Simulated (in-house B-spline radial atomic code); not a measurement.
# Lv²⁶⁺: excited configurations

Wanted: excitation energies of Lv²⁶⁺ as differences of total energies (ΔSCF).

Program: in-house B-spline radial atomic code version 1. Level of theory: Dirac-Hartree-Fock, average of configuration, Fermi nucleus, basis-set limit. These are calculated values, not measurements, unless marked.

## Step 1: Starting point

```
element       : livermorium (Z = 116)
charge        : +26
electrons     : 90
configuration : [Rn] 5f4
Hamiltonian   : Dirac-Coulomb
nucleus       : Fermi, rms radius 6.123 fm
```

The outer shells:

[Rn] 5f4
```
[Rn] core
5f [↑ ][↑ ][↑ ][↑ ][  ][  ][  ]
```

The boxes draw the filling by Hund's rule, which heavy ions in jj coupling don't follow; these runs average over all states of the configuration.

The configuration is taken from the isoelectronic series, and need not be the lowest at this charge.

Input settings:

```ini
Z = 116
electrons = 90.0
configuration = [Rn] 5f4
hamiltonian = dirac
method = hf
spin_polarised = False
nucleus = fermi
rms_radius = 6.122588435307758
mass_number = 293
atomic_mass = 293.204583
speed_of_light = 137.035999084
```

This reference run was done before. Its total energy is -51926.474451 hartree, and its levels are (the highest eight at most):

```
orbital  occupation  energy (eV)  <r> (bohr)
  5p3/2           4     -1233.06      0.4968
  5d3/2           4     -1040.19      0.5142
  5d5/2           6      -996.61      0.5340
  6s1/2           2      -785.47      0.7550
  5f5/2     1.71429      -773.11      0.5626
  5f7/2     2.28571      -762.18      0.5717
  6p1/2           2      -725.67      0.7741
  6p3/2           4      -622.02      0.8914
```

## Step 2: Configuration [Rn] 5f3 10s1

Changes to the settings of step 1:

```diff
@@ -2,3 +2,3 @@
 electrons = 90.0
-configuration = [Rn] 5f4
+configuration = [Rn] 5f3 10s1
 hamiltonian = dirac
```

From the run's result record (rounded, not every field):

```text
status: converged
iterations: 9
energy [hartree]: {"total": -51904.5242825, "kinetic": 77486.6809944, "nuclear": -144464.854813, "coulomb": 15763.1511523, "exact_exchange": -689.50161652}
breit [hartree]: {"gaunt": 102.3212, "retardation": -10.19563, "frequency_dependence": -2.985238}
qed [hartree]: {"uehling": -40.75514, "wichmann_kroll": 2.617189}
recoil [hartree]: 0.04415045
orbitals [hartree, bohr; first row names the columns]:
  - ["name", "occ", "eps", "<r>"]
  - ["1s1/2", 2.0, -7822.3813, 0.0091519]
  - ["2s1/2", 2.0, -1649.2409, 0.037479]
  - ["2p1/2", 2.0, -1610.7257, 0.028702]
  - ["2p3/2", 4.0, -1121.1996, 0.042829]
  - ["3s1/2", 2.0, -470.34617, 0.09998]
  - ["3p1/2", 2.0, -450.93906, 0.092021]
  - ["3p3/2", 4.0, -330.95675, 0.11707]
  - ["3d3/2", 4.0, -300.16265, 0.099702]
  - ["3d5/2", 6.0, -280.77375, 0.10635]
  - ["4s1/2", 2.0, -158.17875, 0.2143]
  - ["4p1/2", 2.0, -148.44435, 0.20937]
  - ["4p3/2", 4.0, -113.32595, 0.25335]
  - ["4d3/2", 4.0, -98.08093, 0.24428]
  - ["4d5/2", 6.0, -92.601535, 0.25564]
  - ["5s1/2", 2.0, -61.931995, 0.41642]
  - ["5p1/2", 2.0, -57.281161, 0.42028]
  - ["5p3/2", 4.0, -46.396439, 0.49512]
  - ["4f5/2", 6.0, -72.750575, 0.2346]
  - ["4f7/2", 8.0, -71.130349, 0.23985]
  - ["5d3/2", 4.0, -39.273848, 0.51184]
  - ["5d5/2", 6.0, -37.654572, 0.53134]
  - ["6s1/2", 2.0, -29.720483, 0.74904]
  - ["6p1/2", 2.0, -27.499341, 0.76744]
  - ["6p3/2", 4.0, -23.595134, 0.88194]
  - ["5f5/2", 1.2857, -29.450081, 0.55786]
  - ["5f7/2", 1.7143, -29.040977, 0.56675]
  - ["10s1/2", 1.0, -6.1567653, 3.307]
sum_r [bohr^k]: {"-1": 1246.688, "1": 30.35502, "2": 26.57115}
energy_minus_base [hartree]: 21.9501681
```

Run time: 2 s. Hardware: 1 thread, shared host.

energy_minus_base is the energy less that of the reference run.

## Step 3: Configuration [Xe] 4f13 5d10 5f4 6s2 6p6 10s1

Changes to the settings of step 2:

```diff
@@ -2,3 +2,3 @@
 electrons = 90.0
-configuration = [Rn] 5f3 10s1
+configuration = [Xe] 4f13 5d10 5f4 6s2 6p6 10s1
 hamiltonian = dirac
```

Result record:

```text
status: converged
iterations: 9
energy [hartree]: {"total": -51862.5524487, "kinetic": 77452.1406099, "nuclear": -144301.761466, "coulomb": 15671.6658965, "exact_exchange": -684.597489562}
breit [hartree]: {"gaunt": 102.2952, "retardation": -10.19548, "frequency_dependence": -2.987279}
qed [hartree]: {"uehling": -40.76049, "wichmann_kroll": 2.617532}
recoil [hartree]: 0.04415833
orbitals [hartree, bohr; first row names the columns]:
  - ["name", "occ", "eps", "<r>"]
  - ["1s1/2", 2.0, -7823.8307, 0.009152]
  - ["2s1/2", 2.0, -1650.768, 0.03748]
  - ["2p1/2", 2.0, -1612.232, 0.028702]
  - ["2p3/2", 4.0, -1122.7408, 0.042831]
  - ["3s1/2", 2.0, -471.93536, 0.09997]
  - ["3p1/2", 2.0, -452.52392, 0.092013]
  - ["3p3/2", 4.0, -332.51281, 0.11704]
  - ["3d3/2", 4.0, -301.72609, 0.099671]
  - ["3d5/2", 6.0, -282.33394, 0.10631]
  - ["4s1/2", 2.0, -159.40179, 0.21392]
  - ["4p1/2", 2.0, -149.67332, 0.20896]
  - ["4p3/2", 4.0, -114.36241, 0.25264]
  - ["4d3/2", 4.0, -99.127511, 0.24343]
  - ["4d5/2", 6.0, -93.603753, 0.25469]
  - ["5s1/2", 2.0, -62.454408, 0.41454]
  - ["5p1/2", 2.0, -57.800581, 0.41818]
  - ["5p3/2", 4.0, -46.772031, 0.49249]
  - ["4f5/2", 5.5714, -73.945371, 0.23322]
  - ["4f7/2", 7.4286, -72.307167, 0.23839]
  - ["5d3/2", 4.0, -39.64674, 0.50844]
  - ["5d5/2", 6.0, -38.000184, 0.52782]
  - ["5f5/2", 1.7143, -29.736604, 0.55276]
  - ["5f7/2", 2.2857, -29.317024, 0.56163]
  - ["6s1/2", 2.0, -29.863206, 0.74587]
  - ["6p1/2", 2.0, -27.636196, 0.76397]
  - ["6p3/2", 4.0, -23.697095, 0.87841]
  - ["10s1/2", 1.0, -6.1680769, 3.3011]
sum_r [bohr^k]: {"-1": 1245.282, "1": 30.54085, "2": 26.669}
energy_minus_base [hartree]: 63.9220019
```

It took 2 s on 1 thread, shared host.

## Step 4: Run with [Xe] 4f14 5d9 5f4 6s2 6p6 6d1

Changes to the settings of step 3:

```diff
@@ -2,3 +2,3 @@
 electrons = 90.0
-configuration = [Xe] 4f13 5d10 5f4 6s2 6p6 10s1
+configuration = [Xe] 4f14 5d9 5f4 6s2 6p6 6d1
 hamiltonian = dirac
```

Result record:

```text
status: converged
iterations: 9
energy [hartree]: {"total": -51909.0999573, "kinetic": 77487.5866556, "nuclear": -144527.169437, "coulomb": 15818.8091965, "exact_exchange": -688.326372602}
breit [hartree]: {"gaunt": 102.2909, "retardation": -10.19166, "frequency_dependence": -2.984632}
qed [hartree]: {"uehling": -40.75261, "wichmann_kroll": 2.617041}
recoil [hartree]: 0.04415531
orbitals [hartree, bohr; first row names the columns]:
  - ["name", "occ", "eps", "<r>"]
  - ["1s1/2", 2.0, -7821.8265, 0.0091519]
  - ["2s1/2", 2.0, -1648.6453, 0.037478]
  - ["2p1/2", 2.0, -1610.1436, 0.028701]
  - ["2p3/2", 4.0, -1120.5939, 0.042828]
  - ["3s1/2", 2.0, -469.67492, 0.099978]
  - ["3p1/2", 2.0, -450.27546, 0.092018]
  - ["3p3/2", 4.0, -330.28437, 0.11707]
  - ["3d3/2", 4.0, -299.49769, 0.099703]
  - ["3d5/2", 6.0, -280.10485, 0.10635]
  - ["4s1/2", 2.0, -157.50814, 0.21432]
  - ["4p1/2", 2.0, -147.77312, 0.20939]
  - ["4p3/2", 4.0, -112.66621, 0.25338]
  - ["4d3/2", 4.0, -97.414848, 0.24458]
  - ["4d5/2", 6.0, -91.937419, 0.256]
  - ["5s1/2", 2.0, -61.263944, 0.4164]
  - ["5p1/2", 2.0, -56.602377, 0.4202]
  - ["5p3/2", 4.0, -45.715313, 0.49531]
  - ["4f5/2", 6.0, -72.092461, 0.23463]
  - ["4f7/2", 8.0, -70.473255, 0.23989]
  - ["5d3/2", 3.6, -38.673826, 0.51184]
  - ["5d5/2", 5.4, -37.05908, 0.53135]
  - ["5f5/2", 1.7143, -28.791957, 0.55902]
  - ["5f7/2", 2.2857, -28.383679, 0.56793]
  - ["6s1/2", 2.0, -29.141986, 0.75165]
  - ["6p1/2", 2.0, -26.941916, 0.77054]
  - ["6p3/2", 4.0, -23.086372, 0.88626]
  - ["6d3/2", 0.4, -20.135801, 0.94281]
  - ["6d5/2", 0.6, -19.599737, 0.97204]
sum_r [bohr^k]: {"-1": 1247.225, "1": 28.08587, "2": 15.5787}
energy_minus_base [hartree]: 17.3744932
```

It took 1.2 s on 1 thread, shared host.

## Step 5: Run with [Xe] 4f14 5d10 5f4 6s2 6p5 6d1

Changes to the settings of step 4:

```diff
@@ -2,3 +2,3 @@
 electrons = 90.0
-configuration = [Xe] 4f14 5d9 5f4 6s2 6p6 6d1
+configuration = [Xe] 4f14 5d10 5f4 6s2 6p5 6d1
 hamiltonian = dirac
```

Result record:

```text
status: converged
iterations: 9
energy [hartree]: {"total": -51922.0215634, "kinetic": 77493.601921, "nuclear": -144587.793928, "coulomb": 15862.0750947, "exact_exchange": -689.90465104}
breit [hartree]: {"gaunt": 102.2868, "retardation": -10.19191, "frequency_dependence": -2.982036}
qed [hartree]: {"uehling": -40.74786, "wichmann_kroll": 2.616691}
recoil [hartree]: 0.04416138
orbitals [hartree, bohr; first row names the columns]:
  - ["name", "occ", "eps", "<r>"]
  - ["1s1/2", 2.0, -7821.2568, 0.0091519]
  - ["2s1/2", 2.0, -1648.022, 0.037479]
  - ["2p1/2", 2.0, -1609.5256, 0.028701]
  - ["2p3/2", 4.0, -1119.9693, 0.042828]
  - ["3s1/2", 2.0, -469.08315, 0.099983]
  - ["3p1/2", 2.0, -449.67772, 0.092024]
  - ["3p3/2", 4.0, -329.70195, 0.11708]
  - ["3d3/2", 4.0, -298.90982, 0.099707]
  - ["3d5/2", 6.0, -279.52092, 0.10636]
  - ["4s1/2", 2.0, -156.97499, 0.21436]
  - ["4p1/2", 2.0, -147.23976, 0.20944]
  - ["4p3/2", 4.0, -112.14749, 0.25349]
  - ["4d3/2", 4.0, -96.906198, 0.24441]
  - ["4d5/2", 6.0, -91.43339, 0.2558]
  - ["5s1/2", 2.0, -60.863249, 0.41724]
  - ["5p1/2", 2.0, -56.223788, 0.4216]
  - ["5p3/2", 4.0, -45.404622, 0.49749]
  - ["4f5/2", 6.0, -71.571632, 0.23479]
  - ["4f7/2", 8.0, -69.954599, 0.24005]
  - ["5d3/2", 4.0, -38.323931, 0.51368]
  - ["5d5/2", 6.0, -36.723308, 0.53356]
  - ["5f5/2", 1.7143, -28.5029, 0.56199]
  - ["5f7/2", 2.2857, -28.102668, 0.57112]
  - ["6s1/2", 2.0, -28.868937, 0.75402]
  - ["6p1/2", 1.6667, -26.739157, 0.77333]
  - ["6p3/2", 3.3333, -22.939025, 0.88968]
  - ["6d3/2", 0.4, -19.987722, 0.94878]
  - ["6d5/2", 0.6, -19.455358, 0.97791]
sum_r [bohr^k]: {"-1": 1247.747, "1": 27.83579, "2": 15.19351}
energy_minus_base [hartree]: 4.45288713
```

It took 1.2 s on 1 thread, shared host.

## Step 6: Configuration [Xe] 4f14 5d10 5f5 6s2 6p5

Changes to the settings of step 5:

```diff
@@ -2,3 +2,3 @@
 electrons = 90.0
-configuration = [Xe] 4f14 5d10 5f4 6s2 6p5 6d1
+configuration = [Xe] 4f14 5d10 5f5 6s2 6p5
 hamiltonian = dirac
```

Result record:

```text
status: converged
iterations: 9
energy [hartree]: {"total": -51930.1963039, "kinetic": 77499.1328908, "nuclear": -144644.950513, "coulomb": 15906.7257985, "exact_exchange": -691.10447983}
breit [hartree]: {"gaunt": 102.2715, "retardation": -10.18962, "frequency_dependence": -2.981168}
qed [hartree]: {"uehling": -40.7466, "wichmann_kroll": 2.61661}
recoil [hartree]: 0.04415292
orbitals [hartree, bohr; first row names the columns]:
  - ["name", "occ", "eps", "<r>"]
  - ["1s1/2", 2.0, -7820.7534, 0.0091519]
  - ["2s1/2", 2.0, -1647.4847, 0.037478]
  - ["2p1/2", 2.0, -1608.9986, 0.0287]
  - ["2p3/2", 4.0, -1119.4236, 0.042827]
  - ["3s1/2", 2.0, -468.49488, 0.099983]
  - ["3p1/2", 2.0, -449.09387, 0.092023]
  - ["3p3/2", 4.0, -329.11622, 0.11708]
  - ["3d3/2", 4.0, -298.3275, 0.099709]
  - ["3d5/2", 6.0, -278.93648, 0.10636]
  - ["4s1/2", 2.0, -156.41693, 0.21439]
  - ["4p1/2", 2.0, -146.68045, 0.20948]
  - ["4p3/2", 4.0, -111.60712, 0.25357]
  - ["4d3/2", 4.0, -96.361545, 0.24451]
  - ["4d5/2", 6.0, -90.892936, 0.25593]
  - ["5s1/2", 2.0, -60.398306, 0.41786]
  - ["5p1/2", 2.0, -55.76611, 0.42235]
  - ["5p3/2", 4.0, -45.0029, 0.4988]
  - ["4f5/2", 6.0, -71.028295, 0.23492]
  - ["4f7/2", 8.0, -69.413159, 0.24019]
  - ["5d3/2", 4.0, -37.949328, 0.51547]
  - ["5d5/2", 6.0, -36.361739, 0.53554]
  - ["5f5/2", 2.1429, -28.130134, 0.56526]
  - ["5f7/2", 2.8571, -27.735341, 0.57459]
  - ["6s1/2", 2.0, -28.609332, 0.75709]
  - ["6p1/2", 1.6667, -26.481542, 0.77666]
  - ["6p3/2", 3.3333, -22.72443, 0.89442]
sum_r [bohr^k]: {"-1": 1248.24, "1": 27.51165, "2": 14.62619}
energy_minus_base [hartree]: -3.72185336
```

Wall time 1 s (1 thread, shared host).

## Step 7: The excitation energies

| net move | configuration | energy above the reference (eV) | largest <r> (bohr) |
| --- | --- | --- | --- |
| 6p → 5f | [Xe] 4f14 5d10 5f5 6s2 6p5 | -101.28 | 0.894 |
| 6p → 6d | [Xe] 4f14 5d10 5f4 6s2 6p5 6d1 | 121.17 | 0.978 |
| 5d → 6d | [Xe] 4f14 5d9 5f4 6s2 6p6 6d1 | 472.78 | 0.972 |
| 5f → 10s | [Rn] 5f3 10s1 | 597.29 | 3.31 |
| 4f → 10s | [Xe] 4f13 5d10 5f4 6s2 6p6 10s1 | 1739.41 | 3.30 |

Quantum defects of the promoted electron, δ = n − ζ/√(−2ε) with ζ = 27 and ε its orbital energy in hartree:

| promotion | δ |
| --- | --- |
| 5f → 10s | 2.306 |
| 4f → 10s | 2.313 |

What this shows: The lowest of them is 6p → 5f at -101.28 eV and the highest 4f → 10s at 1739.41 eV. A negative value (6p → 5f) means that this method puts that configuration under the reference. 1 of them lies more than 2 % above the ionisation threshold that Koopmans' theorem gives (622.02 eV), where such states can decay by emitting an electron. Two partly filled shells share a symmetry and can mix in the average, which may lower the energy, for: 5d → 6d; 4f → 10s. These are averages over configurations, without correlation, not spectroscopic levels.
